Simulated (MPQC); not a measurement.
**UPBE0/STO-3G run of AsH2 (SMILES [AsH2])**

Aim: the vertical ionisation energy of AsH2 at UPBE0/STO-3G, from 2 runs. 

The results are computed with MPQC 2.3.1.

2 further runs of the same task are left out: 2 set aside as unsound or not needed.

### Step 1. The system as given

AsH2: 3 atoms, total charge 0, spin state doublet. As SMILES, `[AsH2]`. Geometry: a GFN2-xTB relaxation, a rough one for these elements and not checked as a minimum.

Bond lengths: As1–H2 1.504 Å, As1–H3 1.504 Å. Angles: H2–As1–H3 88.9°.

### Step 2. The energy at UPBE0/STO-3G

File run.in:

```
% emacs should use -*- KeyVal -*- mode
molecule<Molecule>: (
   symmetry = c1
   unit = angstrom
   { atoms geometry } = {
      As [ -0.566590 0.334180 -0.282740 ]
      H  [ 0.673330 0.759420 0.454130 ]
      H  [ -0.106740 -1.093610 -0.171390 ]
   }
)
basis<GaussianBasisSet>: (
   name = "STO-3G"
   molecule = $:molecule
   puream = yes
)
mpqc: (
   checkpoint = no
   savestate = no
   restart = no
   do_energy = yes
   do_gradient = no
   optimize = no
   mole<UKS>: (
      molecule = $:molecule
      basis = $:basis
      total_charge = 0
      multiplicity = 2
      memory = 1000000000
      print_evals = yes
      maxiter = 60
      functional<SumDenFunctional>: (
         a0 = 0.25
         coefs = [ 0.75 1 ]
         funcs: [ <PBEXFunctional>: () <PBECFunctional>: () ]
      )
      integrator<RadialAngularIntegrator>: ( grid = xfine )
      guess_wavefunction<ExtendedHuckelWfn>: (
         molecule = $:molecule
         total_charge = 0
         multiplicity = 2
         basis<GaussianBasisSet>: (
            name = "STO-3G"
            molecule = $:molecule
         )
      )
   )
)
```

The run is started by

```console
$ mpqc -o run.out run.in
```

Standard output, shortened:

```text
MPQC: Massively Parallel Quantum Chemistry
[...]
  USCF::init: total charge = 0
[...]
  WARNING: BeckeIntegrationWeight usually uses the atomic maximum
           probability radius, however this is not available for
[...]
  Integrated electron density error = 0.000249287848
  iter     1 energy = -2131.6526908809 delta = 5.94459e-01
[...]
  Integrated electron density error = -0.000000075020
  iter     8 energy = -2211.5191951679 delta = 4.19180e-05
  Integrated electron density error = -0.000000075010
  iter     9 energy = -2211.5191953522 delta = 1.33443e-05
  Integrated electron density error = 0.000000000868
  iter    10 energy = -2211.5191961314 delta = 4.23779e-06
  Integrated electron density error = 0.000000000870
  iter    11 energy = -2211.5192733534 delta = 1.48144e-06
[...]
  <S^2>      = 0.752145
  total scf energy = -2211.5192733534
Value of the MolecularEnergy: -2211.5192733534
[...]
        symmetry = c1
[...]
        nbasis = 20
[...]
      nalpha = 18
      nbeta = 17
[...]
```

Run time: 1.5 s. Hardware: 1 thread of Arm Neoverse V2, shared host.

### Step 3. The singlet cation, same level

File mol.in:

```
% AsH2
molecule<Molecule>: (
   symmetry = c1
   unit = angstrom
   { atoms geometry } = {
      As [ -0.566590     0.334180    -0.282740 ]
      H  [ 0.673330     0.759420     0.454130 ]
      H  [ -0.106740    -1.093610    -0.171390 ]
   }
)
basis<GaussianBasisSet>: (
   name = "STO-3G"
   molecule = $:molecule
   puream = yes
)
mpqc: (
   checkpoint = no
   savestate = no
   restart = no
   do_energy = yes
   do_gradient = no
   optimize = no
   mole<UKS>: (
      molecule = $:molecule
      basis = $:basis
      total_charge = 1
      multiplicity = 1
      memory = 1000000000
      print_evals = yes
      maxiter = 60
      functional<SumDenFunctional>: (
         a0 = 0.25
         coefs = [ 0.75 1 ]
         funcs: [ <PBEXFunctional>: () <PBECFunctional>: () ]
      )
      integrator<RadialAngularIntegrator>: ( grid = xfine )
      guess_wavefunction<ExtendedHuckelWfn>: (
         molecule = $:molecule
         total_charge = 1
         multiplicity = 1
         basis<GaussianBasisSet>: (
            name = "STO-3G"
            molecule = $:molecule
         )
      )
   )
)
```

The run is started by

```console
$ mpqc mol.in > mol.out
```

Standard output, shortened:

```text
MPQC: Massively Parallel Quantum Chemistry
[...]
  USCF::init: total charge = 1
[...]
  WARNING: BeckeIntegrationWeight usually uses the atomic maximum
           probability radius, however this is not available for
[...]
  Integrated electron density error = 0.000248277238
  iter     1 energy = -2050.4674899147 delta = 5.73625e-01
[...]
  Integrated electron density error = 0.000000000912
  iter     9 energy = -2211.2350905717 delta = 9.59350e-06
  Integrated electron density error = 0.000000000910
  iter    10 energy = -2211.2350905809 delta = 4.22060e-06
  Integrated electron density error = 0.000000000909
  iter    11 energy = -2211.2350683859 delta = 2.36818e-06
  Integrated electron density error = 0.000000000910
  iter    12 energy = -2211.2350683914 delta = 1.43917e-06
[...]
  <S^2>      = -0.000000
  total scf energy = -2211.2350683914
Value of the MolecularEnergy: -2211.2350683914
[...]
        symmetry = c1
[...]
        nbasis = 20
[...]
      nalpha = 17
      nbeta = 17
[...]
```

Wall time 2.2 s (1 thread of Arm Neoverse V2, shared host).

### Step 4. Summary of results

Level: UPBE0/STO-3G.

| quantity | value |
| --- | --- |
| doublet AsH2: total energy | -2211.51927 Eh |
| doublet AsH2: ⟨S²⟩ | 0.752 |
| singlet cation: total energy | -2211.23507 Eh |
| vertical ionisation energy (to the singlet cation) | 7.734 eV |

In words: Removing an electron at fixed nuclei costs 7.73 eV (178 kcal/mol). Only the singlet of the ionised species was computed; a triplet could lie lower. In a minimal basis such a difference can be off by several eV, whatever the method.
